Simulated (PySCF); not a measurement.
# Si₂N₃H₇: core binding energies at several levels of theory

Aim: compute the core binding energies of Si₂N₃H₇ (`N[SiH]1N[SiH2]N1`) at several levels, and see how far they spread and what each costs.

Computed with PySCF 2.14.0, with density-fitted response routines of our own, on a single molecule in the gas phase. Atoms are numbered from 0 throughout.

## 1. The starting structure

12 atoms, charge 0, multiplicity 1; geometry from: GFN2-xTB. The atoms were then displaced at random by about 0.01 Å, so the start is not that level's minimum.

Bonds of the start (Å): N0–Si1 1.73, Si1–N2 1.76, N2–Si3 1.71, Si3–N4 1.71, N4–Si1 1.73, N0–H5 0.98, N0–H6 1.03, Si1–H7 1.45, N2–H8 0.97, Si3–H9 1.49, Si3–H10 1.46, N4–H11 1.02.

## 2. Relaxing the molecule at PBE0-D3(BJ)/def2-SVP

The job: settings as JSON, then the geometry in Å.

```
{"job": {"xc": "PBE0", "basis": "def2-SVP", "d3": "d3bj", "grid": 1, "shake": 0.01, "kind": "geom"}, "charge": 0, "multiplicity": 1}
N      2.208570     0.124360     0.137910
Si     0.643130    -0.610150     0.045310
N     -0.552490    -0.127100    -1.156110
Si    -1.702810     0.417720    -0.019560
N     -0.487380     0.115650     1.138340
H      2.929780    -0.217880    -0.431020
H      2.227090     1.154580     0.126220
H      0.878210    -2.038280     0.140160
H     -0.612840    -0.336240    -2.104110
H     -2.902200    -0.464670     0.110740
H     -2.092410     1.823450    -0.154150
H     -0.496960     0.130270     2.157250
```

Run with:

```sh
$ OMP_NUM_THREADS=1 python probes_run.py task.json out
```

This one command runs all jobs of the session in turn.

The log of the run:

```text
step   0  E = -746.82558269  max force = 0.045323
step   1  E = -746.83257887  max force = 0.008860
step   2  E = -746.83343760  max force = 0.003221
step   3  E = -746.83379895  max force = 0.003134
step   4  E = -746.83405686  max force = 0.002068
step   5  E = -746.83417556  max force = 0.001884
step   6  E = -746.83428866  max force = 0.001597
step   7  E = -746.83435792  max force = 0.001347
step   8  E = -746.83441530  max force = 0.001006
step   9  E = -746.83445892  max force = 0.001157
step  10  E = -746.83448244  max force = 0.000886
step  11  E = -746.83448877  max force = 0.000663
step  12  E = -746.83449094  max force = 0.000381
optimisation converged
```

Wall time 56 s (1 thread of Arm Neoverse V2, shared host); peak memory 0.47 GiB.

Relaxation path:

```csv
step,energy from step 0 (eV),largest force component (eV/Å)
0,0.0000,2.3306
1,-0.1904,0.4556
2,-0.2137,0.1656
3,-0.2236,0.1612
4,-0.2306,0.1063
5,-0.2338,0.0969
6,-0.2369,0.0821
7,-0.2388,0.0693
8,-0.2403,0.0517
9,-0.2415,0.0595
10,-0.2422,0.0456
11,-0.2423,0.0341
12,-0.2424,0.0196
```

Close pairs (by a distance rule), those that changed most:

```csv
bond,before (Å),after (Å),change (Å)
Si1–H7,1.450,1.494,+0.043
Si3–N4,1.706,1.743,+0.037
N2–H8,0.973,1.009,+0.036
N2–Si3,1.706,1.742,+0.036
Si3–H10,1.465,1.500,+0.035
N0–H5,0.980,1.011,+0.031
N0–Si1,1.732,1.710,-0.022
N0–H6,1.030,1.012,-0.018
```

The next job starts from the end point, and lists it.

```csv
at the end point,value
"rotational constants (GHz, main isotopes)","7.326, 2.305, 2.028"
dipole moment (D),1.60
```

## 3. Core holes by ΔSCF: SCAN, X2C

The job: settings as JSON, then the geometry in Å.

```
{"job": {"kind": "xps"}, "charge": 0, "multiplicity": 1}
N      2.124553     0.322918    -0.275895
Si     0.666146    -0.536680    -0.033654
N     -0.679830    -0.207756    -1.104997
Si    -1.743012     0.280873     0.185634
N     -0.388025     0.013213     1.248368
H      3.019532    -0.136437    -0.376286
H      2.178216     1.329415    -0.368110
H      1.114984    -1.959890     0.028711
H     -0.822955    -0.388958    -2.086816
H     -2.935839    -0.596815     0.412668
H     -2.253837     1.689432     0.125750
H     -0.238875     0.161082     2.234665
```

With the program's defaults for keys left out, this is: delta-SCF UKS SCAN, pcX-2 on the ionised atom, pcseg-1 elsewhere, spin-free X2C.

The log of the run:

```text
ground state, core basis on atom 0 (N), 144 functions
  cycle   1  E = -748.50645584  |g| = 8.17e-01
  cycle   2  E = -748.24236237  |g| = 1.32e+00
  cycle   3  E = -748.64782674  |g| = 6.78e-02
  cycle   4  E = -748.64928042  |g| = 1.58e-02
  cycle   5  E = -748.64935497  |g| = 6.05e-03
  cycle   6  E = -748.64936411  |g| = 2.48e-03
  cycle   7  E = -748.64936575  |g| = 1.37e-03
  cycle   8  E = -748.64936637  |g| = 1.62e-04
  E(ground) = -748.72257806 Eh
hole in N 1s of atom 0
  cycle   1  E = -733.08503343  |g| = 1.86e+00
  cycle   2  E = -731.79776845  |g| = 2.26e+00
  cycle   3  E = -733.66432703  |g| = 4.91e-01
  cycle   4  E = -733.73260778  |g| = 3.27e-01
  cycle   5  E = -733.78093778  |g| = 9.71e-02
  cycle   6  E = -733.78505158  |g| = 1.71e-02
  cycle   7  E = -733.78519071  |g| = 5.48e-03
  cycle   8  E = -733.78520298  |g| = 3.88e-03
  cycle   9  E = -733.78521033  |g| = 1.36e-03
  cycle  10  E = -733.78521037  |g| = 3.72e-04
  E(ion) = -733.85731077 Eh   <S^2> = 0.7641   hole on atom = 1.000   binding energy = 404.505 eV
ground state, core basis on atom 1 (Si), 155 functions
  cycle   1  E = -748.74222435  |g| = 2.91e-01
  cycle   2  E = -748.74220963  |g| = 5.96e-02
  cycle   3  E = -748.74217007  |g| = 5.16e-02
  cycle   4  E = -748.74269352  |g| = 1.16e-02
  cycle   5  E = -748.74272364  |g| = 2.22e-03
  cycle   6  E = -748.74272589  |g| = 4.07e-04
  E(ground) = -748.77652000 Eh
hole in Si 1s of atom 1
  cycle   1  E = -679.80560949  |g| = 4.35e+00
  cycle   2  E = -679.78303483  |g| = 2.23e+00
  cycle   3  E = -680.40687291  |g| = 8.97e-01
  cycle   4  E = -680.81774420  |g| = 2.83e-01
  cycle   5  E = -680.84946553  |g| = 1.04e-01
  cycle   6  E = -680.85444593  |g| = 2.69e-02
  cycle   7  E = -680.85471015  |g| = 1.04e-02
  cycle   8  E = -680.85474345  |g| = 6.31e-03
  cycle   9  E = -680.85476352  |g| = 4.32e-04
  cycle  10  E = -680.85476264  |g| = 1.72e-04
  E(ion) = -680.89658603 Eh   <S^2> = 0.7520   hole on atom = 1.000   binding energy = 1847.107 eV
hole in Si 2p of atom 1
  cycle   1  E = -744.47116708  |g| = 1.24e+00
  cycle   2  E = -744.24757798  |g| = 1.22e+00
  cycle   3  E = -744.73116286  |g| = 3.41e-01
  cycle   4  E = -744.78775190  |g| = 1.03e-01
  cycle   5  E = -744.79143373  |g| = 4.56e-02
  cycle   6  E = -744.79248579  |g| = 4.62e-03
  cycle   7  E = -744.79248587  |g| = 4.19e-03
  cycle   8  E = -744.79249380  |g| = 1.06e-03
  cycle   9  E = -744.79249509  |g| = 1.90e-04
  E(ion) = -744.83730393 Eh   <S^2> = 0.7516   hole on atom = 1.003   binding energy = 107.192 eV
  2p3/2 = 106.997 eV   2p1/2 = 107.622 eV
ground state, core basis on atom 2 (N), 144 functions
  cycle   1  E = -748.65176819  |g| = 7.75e-02
  cycle   2  E = -748.65173539  |g| = 3.25e-02
  cycle   3  E = -748.65176614  |g| = 3.12e-02
  cycle   4  E = -748.65196546  |g| = 6.57e-03
  cycle   5  E = -748.65197369  |g| = 9.39e-04
  cycle   6  E = -748.65197614  |g| = 3.95e-04
  E(ground) = -748.72499216 Eh
hole in N 1s of atom 2
  cycle   1  E = -733.10297224  |g| = 1.87e+00
  cycle   2  E = -732.39012946  |g| = 2.11e+00
  cycle   3  E = -733.75149718  |g| = 4.26e-01
  cycle   4  E = -733.78670194  |g| = 2.65e-01
  cycle   5  E = -733.81927585  |g| = 5.62e-02
  cycle   6  E = -733.82066875  |g| = 8.23e-03
  cycle   7  E = -733.82070185  |g| = 3.99e-03
  cycle   8  E = -733.82070923  |g| = 2.09e-03
  cycle   9  E = -733.82071091  |g| = 8.60e-04
  cycle  10  E = -733.82070998  |g| = 1.65e-04
  E(ion) = -733.89261263 Eh   <S^2> = 0.7654   hole on atom = 1.000   binding energy = 403.610 eV
ground state, core basis on atom 3 (Si), 155 functions
  cycle   1  E = -748.73643243  |g| = 2.89e-01
  cycle   2  E = -748.73648173  |g| = 4.98e-02
  cycle   3  E = -748.73640236  |g| = 4.39e-02
  cycle   4  E = -748.73673279  |g| = 1.42e-02
  cycle   5  E = -748.73677577  |g| = 1.80e-03
  cycle   6  E = -748.73677726  |g| = 2.79e-04
  E(ground) = -748.77080222 Eh
hole in Si 1s of atom 3
  cycle   1  E = -679.80424853  |g| = 4.35e+00
  cycle   2  E = -678.29300379  |g| = 2.57e+00
  cycle   3  E = -675.99045402  |g| = 2.38e+00
  cycle   4  E = -680.78509141  |g| = 3.69e-01
  cycle   5  E = -680.80483511  |g| = 3.28e-01
  cycle   6  E = -680.85181102  |g| = 7.72e-02
  cycle   7  E = -680.85572637  |g| = 2.67e-02
  cycle   8  E = -680.85599705  |g| = 1.33e-02
  cycle   9  E = -680.85607354  |g| = 2.59e-03
  cycle  10  E = -680.85607734  |g| = 9.95e-04
  cycle  11  E = -680.85607723  |g| = 4.88e-04
  E(ion) = -680.89781454 Eh   <S^2> = 0.7521   hole on atom = 1.000   binding energy = 1846.918 eV
hole in Si 2p of atom 3
  cycle   1  E = -744.46829631  |g| = 1.24e+00
  cycle   2  E = -742.99935906  |g| = 1.73e+00
  cycle   3  E = -744.44962870  |g| = 8.05e-01
  cycle   4  E = -744.77552102  |g| = 1.40e-01
  cycle   5  E = -744.78343012  |g| = 1.15e-01
  cycle   6  E = -744.78913015  |g| = 4.15e-02
  cycle   7  E = -744.78996261  |g| = 9.90e-03
  cycle   8  E = -744.79000937  |g| = 2.32e-03
  cycle   9  E = -744.79001317  |g| = 6.35e-04
  cycle  10  E = -744.79001355  |g| = 2.82e-04
  E(ion) = -744.83486141 Eh   <S^2> = 0.7518   hole on atom = 1.003   binding energy = 107.102 eV
  2p3/2 = 106.928 eV   2p1/2 = 107.553 eV
```

Wall time 32 s (1 thread of Arm Neoverse V2, shared host); peak memory 0.54 GiB.

The holes in one table. −ε is the ground-state orbital energy:

```csv
hole,stands for,environment,ΔSCF (eV; 2p as the shell's mean),−ε (eV),⟨S²⟩
N1s on N0,N0,"nitrogen bonded to Si, 2 H",404.50,385.4,0.764
Si1s on Si1,Si1,,1847.11,1793.7,0.752
Si2p on Si1,Si1,,107.21,96.3,0.752
N1s on N2,"N2, N4","nitrogen bonded to 2 Si, H, in a 4-membered ring",403.61,385.0,0.765
Si1s on Si3,Si3,,1846.92,1793.5,0.752
Si2p on Si3,Si3,,107.14,96.3,0.752
```

Each hole run stands for the others of its class of like atoms.

With the spin-orbit splitting: Si1 2p3/2 107.00, 2p1/2 107.62 eV; Si3 2p3/2 106.93, 2p1/2 107.55 eV. The table gives each 2p level as the mean over the whole 2p shell (two parts 2p3/2, one part 2p1/2), which differs a little from the single hole in the log.

## 4. Core-electron binding energies: B3LYP, X2C

Settings changed since step 3:

```diff
@@ -1,2 +1,2 @@
-{"job": {"kind": "xps"}, "charge": 0, "multiplicity": 1}
+{"job": {"kind": "xps", "xc": "B3LYP"}, "charge": 0, "multiplicity": 1}
 N      2.124553     0.322918    -0.275895
```

With the program's defaults for keys left out, this is: delta-SCF UKS B3LYP, pcX-2 on the ionised atom, pcseg-1 elsewhere, spin-free X2C.

The log of the run:

```text
ground state, core basis on atom 0 (N), 144 functions
  cycle   1  E = -748.65889651  |g| = 7.46e-01
  cycle   2  E = -748.49673823  |g| = 1.12e+00
  cycle   3  E = -748.77514064  |g| = 4.47e-02
  cycle   4  E = -748.77567503  |g| = 1.67e-02
  cycle   5  E = -748.77572262  |g| = 8.08e-03
  cycle   6  E = -748.77574086  |g| = 1.14e-03
  cycle   7  E = -748.77574038  |g| = 2.30e-04
  E(ground) = -748.77555282 Eh
hole in N 1s of atom 0
  cycle   1  E = -733.22100644  |g| = 1.87e+00
  cycle   2  E = -732.74744519  |g| = 1.97e+00
  cycle   3  E = -733.87587838  |g| = 3.18e-01
  cycle   4  E = -733.89759233  |g| = 1.88e-01
  cycle   5  E = -733.91303042  |g| = 3.24e-02
  cycle   6  E = -733.91346367  |g| = 5.00e-03
  cycle   7  E = -733.91347767  |g| = 1.53e-03
  cycle   8  E = -733.91347974  |g| = 5.12e-04
  cycle   9  E = -733.91347941  |g| = 3.96e-04
  E(ion) = -733.91323891 Eh   <S^2> = 0.7583   hole on atom = 1.000   binding energy = 404.424 eV
ground state, core basis on atom 1 (Si), 155 functions
  cycle   1  E = -748.84228049  |g| = 1.71e-01
  cycle   2  E = -748.84243348  |g| = 5.16e-02
  cycle   3  E = -748.84263668  |g| = 2.73e-02
  cycle   4  E = -748.84277592  |g| = 6.06e-03
  cycle   5  E = -748.84278352  |g| = 1.58e-03
  cycle   6  E = -748.84278253  |g| = 7.78e-05
  E(ground) = -748.84259013 Eh
hole in Si 1s of atom 1
  cycle   1  E = -679.94429272  |g| = 4.39e+00
  cycle   2  E = -680.14219524  |g| = 2.09e+00
  cycle   3  E = -680.72407032  |g| = 7.52e-01
  cycle   4  E = -680.97950279  |g| = 2.62e-01
  cycle   5  E = -681.00757421  |g| = 8.72e-02
  cycle   6  E = -681.01112448  |g| = 8.62e-03
  cycle   7  E = -681.01115255  |g| = 1.33e-03
  cycle   8  E = -681.01115308  |g| = 1.09e-03
  cycle   9  E = -681.01115327  |g| = 2.05e-04
  E(ion) = -681.01097509 Eh   <S^2> = 0.7516   hole on atom = 1.000   binding energy = 1845.792 eV
hole in Si 2p of atom 1
  cycle   1  E = -744.57872663  |g| = 1.24e+00
  cycle   2  E = -744.48741845  |g| = 1.10e+00
  cycle   3  E = -744.86750636  |g| = 2.65e-01
  cycle   4  E = -744.89947980  |g| = 8.67e-02
  cycle   5  E = -744.90215639  |g| = 3.34e-02
  cycle   6  E = -744.90270323  |g| = 1.46e-03
  cycle   7  E = -744.90270301  |g| = 1.04e-03
  cycle   8  E = -744.90270380  |g| = 4.62e-04
  E(ion) = -744.90251295 Eh   <S^2> = 0.7519   hole on atom = 1.002   binding energy = 107.215 eV
  2p3/2 = 106.994 eV   2p1/2 = 107.614 eV
ground state, core basis on atom 2 (N), 144 functions
  cycle   1  E = -748.77770798  |g| = 5.67e-02
  cycle   2  E = -748.77762202  |g| = 3.30e-02
  cycle   3  E = -748.77770178  |g| = 2.77e-02
  cycle   4  E = -748.77785887  |g| = 3.97e-03
  cycle   5  E = -748.77786332  |g| = 3.76e-04
  E(ground) = -748.77749585 Eh
hole in N 1s of atom 2
  cycle   1  E = -733.24218238  |g| = 1.88e+00
  cycle   2  E = -732.69124697  |g| = 2.04e+00
  cycle   3  E = -733.91184530  |g| = 3.27e-01
  cycle   4  E = -733.93584404  |g| = 1.82e-01
  cycle   5  E = -733.94990657  |g| = 3.48e-02
  cycle   6  E = -733.95040659  |g| = 4.05e-03
  cycle   7  E = -733.95041265  |g| = 2.70e-03
  cycle   8  E = -733.95041477  |g| = 1.01e-03
  cycle   9  E = -733.95041495  |g| = 3.00e-04
  E(ion) = -733.95010925 Eh   <S^2> = 0.7587   hole on atom = 1.000   binding energy = 403.474 eV
ground state, core basis on atom 3 (Si), 155 functions
  cycle   1  E = -748.83668937  |g| = 1.69e-01
  cycle   2  E = -748.83674608  |g| = 5.15e-02
  cycle   3  E = -748.83677452  |g| = 4.04e-02
  cycle   4  E = -748.83706454  |g| = 1.38e-02
  cycle   5  E = -748.83710328  |g| = 1.12e-03
  cycle   6  E = -748.83710371  |g| = 1.87e-04
  E(ground) = -748.83700784 Eh
hole in Si 1s of atom 3
  cycle   1  E = -679.94287647  |g| = 4.39e+00
  cycle   2  E = -679.13516367  |g| = 2.45e+00
  cycle   3  E = -679.94734030  |g| = 1.38e+00
  cycle   4  E = -680.97644650  |g| = 2.88e-01
  cycle   5  E = -680.98737718  |g| = 2.36e-01
  cycle   6  E = -681.01174332  |g| = 4.54e-02
  cycle   7  E = -681.01267342  |g| = 1.22e-02
  cycle   8  E = -681.01274328  |g| = 2.89e-03
  cycle   9  E = -681.01274686  |g| = 6.45e-04
  cycle  10  E = -681.01274839  |g| = 1.82e-04
  E(ion) = -681.01268406 Eh   <S^2> = 0.7517   hole on atom = 1.000   binding energy = 1845.594 eV
hole in Si 2p of atom 3
  cycle   1  E = -744.57498535  |g| = 1.23e+00
  cycle   2  E = -744.02580459  |g| = 1.40e+00
  cycle   3  E = -744.75515716  |g| = 5.31e-01
  cycle   4  E = -744.89235892  |g| = 1.19e-01
  cycle   5  E = -744.89696969  |g| = 6.22e-02
  cycle   6  E = -744.89875653  |g| = 1.95e-02
  cycle   7  E = -744.89893022  |g| = 5.25e-03
  cycle   8  E = -744.89894378  |g| = 9.29e-04
  cycle   9  E = -744.89894447  |g| = 3.00e-04
  E(ion) = -744.89887249 Eh   <S^2> = 0.7523   hole on atom = 1.002   binding energy = 107.162 eV
  2p3/2 = 106.926 eV   2p1/2 = 107.547 eV
```

Run time: 39 s. Hardware: 1 thread of Arm Neoverse V2, shared host; peak memory 0.58 GiB.

The holes in one table. −ε is the ground-state orbital energy:

```csv
hole,stands for,environment,ΔSCF (eV; 2p as the shell's mean),−ε (eV),⟨S²⟩
N1s on N0,N0,"nitrogen bonded to Si, 2 H",404.42,389.1,0.758
Si1s on Si1,Si1,,1845.79,1803.2,0.752
Si2p on Si1,Si1,,107.20,98.9,0.752
N1s on N2,"N2, N4","nitrogen bonded to 2 Si, H, in a 4-membered ring",403.47,388.6,0.759
Si1s on Si3,Si3,,1845.59,1803.1,0.752
Si2p on Si3,Si3,,107.13,98.9,0.752
```

Each hole run stands for the others of its class of like atoms.

With the spin-orbit splitting: Si1 2p3/2 106.99, 2p1/2 107.61 eV; Si3 2p3/2 106.93, 2p1/2 107.55 eV. The table gives each 2p level as the mean over the whole 2p shell (two parts 2p3/2, one part 2p1/2), which differs a little from the single hole in the log.

## 5. Core-electron binding energies: PBE0, X2C

Settings changed since step 4:

```diff
@@ -1,2 +1,2 @@
-{"job": {"kind": "xps", "xc": "B3LYP"}, "charge": 0, "multiplicity": 1}
+{"job": {"kind": "xps", "xc": "PBE0"}, "charge": 0, "multiplicity": 1}
 N      2.124553     0.322918    -0.275895
```

With the program's defaults for keys left out, this is: delta-SCF UKS PBE0, pcX-2 on the ionised atom, pcseg-1 elsewhere, spin-free X2C.

The log of the run:

```text
ground state, core basis on atom 0 (N), 144 functions
  cycle   1  E = -748.20524954  |g| = 6.42e-01
  cycle   2  E = -748.12210709  |g| = 8.82e-01
  cycle   3  E = -748.29275250  |g| = 3.55e-02
  cycle   4  E = -748.29305238  |g| = 1.51e-02
  cycle   5  E = -748.29309286  |g| = 6.07e-03
  cycle   6  E = -748.29309772  |g| = 5.90e-04
  cycle   7  E = -748.29309966  |g| = 1.35e-04
  E(ground) = -748.29310425 Eh
hole in N 1s of atom 0
  cycle   1  E = -732.75387387  |g| = 1.87e+00
  cycle   2  E = -732.45003699  |g| = 1.84e+00
  cycle   3  E = -733.41953316  |g| = 2.83e-01
  cycle   4  E = -733.43945309  |g| = 1.41e-01
  cycle   5  E = -733.44810843  |g| = 2.56e-02
  cycle   6  E = -733.44838289  |g| = 4.01e-03
  cycle   7  E = -733.44839419  |g| = 1.46e-03
  cycle   8  E = -733.44839473  |g| = 4.74e-04
  E(ion) = -733.44835338 Eh   <S^2> = 0.7600   hole on atom = 1.000   binding energy = 403.946 eV
ground state, core basis on atom 1 (Si), 155 functions
  cycle   1  E = -748.35940383  |g| = 2.12e-01
  cycle   2  E = -748.35952326  |g| = 4.37e-02
  cycle   3  E = -748.35959072  |g| = 3.35e-02
  cycle   4  E = -748.35980189  |g| = 7.96e-03
  cycle   5  E = -748.35981444  |g| = 9.20e-04
  cycle   6  E = -748.35981416  |g| = 1.05e-04
  E(ground) = -748.35973191 Eh
hole in Si 1s of atom 1
  cycle   1  E = -679.49311622  |g| = 4.39e+00
  cycle   2  E = -679.82457830  |g| = 1.95e+00
  cycle   3  E = -680.33464694  |g| = 6.70e-01
  cycle   4  E = -680.53736912  |g| = 2.20e-01
  cycle   5  E = -680.55772407  |g| = 6.70e-02
  cycle   6  E = -680.55980425  |g| = 6.81e-03
  cycle   7  E = -680.55982171  |g| = 9.05e-04
  cycle   8  E = -680.55982186  |g| = 6.72e-04
  cycle   9  E = -680.55982211  |g| = 2.06e-04
  E(ion) = -680.55975043 Eh   <S^2> = 0.7516   hole on atom = 1.000   binding energy = 1844.931 eV
hole in Si 2p of atom 1
  cycle   1  E = -744.10952873  |g| = 1.23e+00
  cycle   2  E = -744.07929032  |g| = 1.02e+00
  cycle   3  E = -744.40361451  |g| = 2.41e-01
  cycle   4  E = -744.43041265  |g| = 7.14e-02
  cycle   5  E = -744.43222558  |g| = 2.84e-02
  cycle   6  E = -744.43261584  |g| = 1.21e-03
  cycle   7  E = -744.43261725  |g| = 7.49e-04
  cycle   8  E = -744.43261571  |g| = 4.67e-04
  E(ion) = -744.43253005 Eh   <S^2> = 0.7524   hole on atom = 1.002   binding energy = 106.865 eV
  2p3/2 = 106.644 eV   2p1/2 = 107.261 eV
ground state, core basis on atom 2 (N), 144 functions
  cycle   1  E = -748.29525985  |g| = 7.49e-02
  cycle   2  E = -748.29520068  |g| = 2.92e-02
  cycle   3  E = -748.29517469  |g| = 3.21e-02
  cycle   4  E = -748.29538959  |g| = 2.87e-03
  cycle   5  E = -748.29539198  |g| = 3.23e-04
  E(ground) = -748.29526145 Eh
hole in N 1s of atom 2
  cycle   1  E = -732.77196072  |g| = 1.88e+00
  cycle   2  E = -732.35763557  |g| = 1.93e+00
  cycle   3  E = -733.44932213  |g| = 3.04e-01
  cycle   4  E = -733.47299721  |g| = 1.50e-01
  cycle   5  E = -733.48254862  |g| = 2.99e-02
  cycle   6  E = -733.48291731  |g| = 4.10e-03
  cycle   7  E = -733.48292282  |g| = 2.93e-03
  cycle   8  E = -733.48292904  |g| = 9.21e-04
  cycle   9  E = -733.48292869  |g| = 2.95e-04
  E(ion) = -733.48279691 Eh   <S^2> = 0.7608   hole on atom = 1.000   binding energy = 403.068 eV
ground state, core basis on atom 3 (Si), 155 functions
  cycle   1  E = -748.35375124  |g| = 2.11e-01
  cycle   2  E = -748.35373979  |g| = 4.70e-02
  cycle   3  E = -748.35358837  |g| = 4.99e-02
  cycle   4  E = -748.35408721  |g| = 9.77e-03
  cycle   5  E = -748.35410729  |g| = 8.78e-04
  cycle   6  E = -748.35410615  |g| = 2.36e-04
  E(ground) = -748.35409528 Eh
hole in Si 1s of atom 3
  cycle   1  E = -679.49147987  |g| = 4.38e+00
  cycle   2  E = -679.26101307  |g| = 2.19e+00
  cycle   3  E = -679.96294496  |g| = 1.04e+00
  cycle   4  E = -680.53220569  |g| = 2.57e-01
  cycle   5  E = -680.55182374  |g| = 1.43e-01
  cycle   6  E = -680.56083347  |g| = 2.88e-02
  cycle   7  E = -680.56118675  |g| = 1.04e-02
  cycle   8  E = -680.56123680  |g| = 2.04e-03
  cycle   9  E = -680.56123804  |g| = 3.75e-04
  E(ion) = -680.56126239 Eh   <S^2> = 0.7518   hole on atom = 1.000   binding energy = 1844.737 eV
hole in Si 2p of atom 3
  cycle   1  E = -744.10544182  |g| = 1.23e+00
  cycle   2  E = -743.88875343  |g| = 1.15e+00
  cycle   3  E = -744.35039166  |g| = 3.88e-01
  cycle   4  E = -744.42433684  |g| = 9.72e-02
  cycle   5  E = -744.42766491  |g| = 4.14e-02
  cycle   6  E = -744.42848577  |g| = 9.60e-03
  cycle   7  E = -744.42852898  |g| = 3.39e-03
  cycle   8  E = -744.42853425  |g| = 6.81e-04
  cycle   9  E = -744.42853373  |g| = 2.52e-04
  E(ion) = -744.42854637 Eh   <S^2> = 0.7529   hole on atom = 1.002   binding energy = 106.820 eV
  2p3/2 = 106.583 eV   2p1/2 = 107.201 eV
```

Run time: 38 s. Hardware: 1 thread of Arm Neoverse V2, shared host; peak memory 0.58 GiB.

Binding energies by hole, beside the orbital energy of the ground state; the difference holds orbital relaxation and, for a density functional, its self-interaction error:

```csv
hole,stands for,environment,ΔSCF (eV; 2p as the shell's mean),−ε (eV),⟨S²⟩
N1s on N0,N0,"nitrogen bonded to Si, 2 H",403.95,391.0,0.760
Si1s on Si1,Si1,,1844.93,1806.9,0.752
Si2p on Si1,Si1,,106.85,99.6,0.752
N1s on N2,"N2, N4","nitrogen bonded to 2 Si, H, in a 4-membered ring",403.07,390.5,0.761
Si1s on Si3,Si3,,1844.74,1806.8,0.752
Si2p on Si3,Si3,,106.79,99.6,0.753
```

Each hole run stands for the others of its class of like atoms.

With the spin-orbit splitting: Si1 2p3/2 106.64, 2p1/2 107.26 eV; Si3 2p3/2 106.58, 2p1/2 107.20 eV. The table gives each 2p level as the mean over the whole 2p shell (two parts 2p3/2, one part 2p1/2), which differs a little from the single hole in the log.

(Continued in part 2 of 3.)
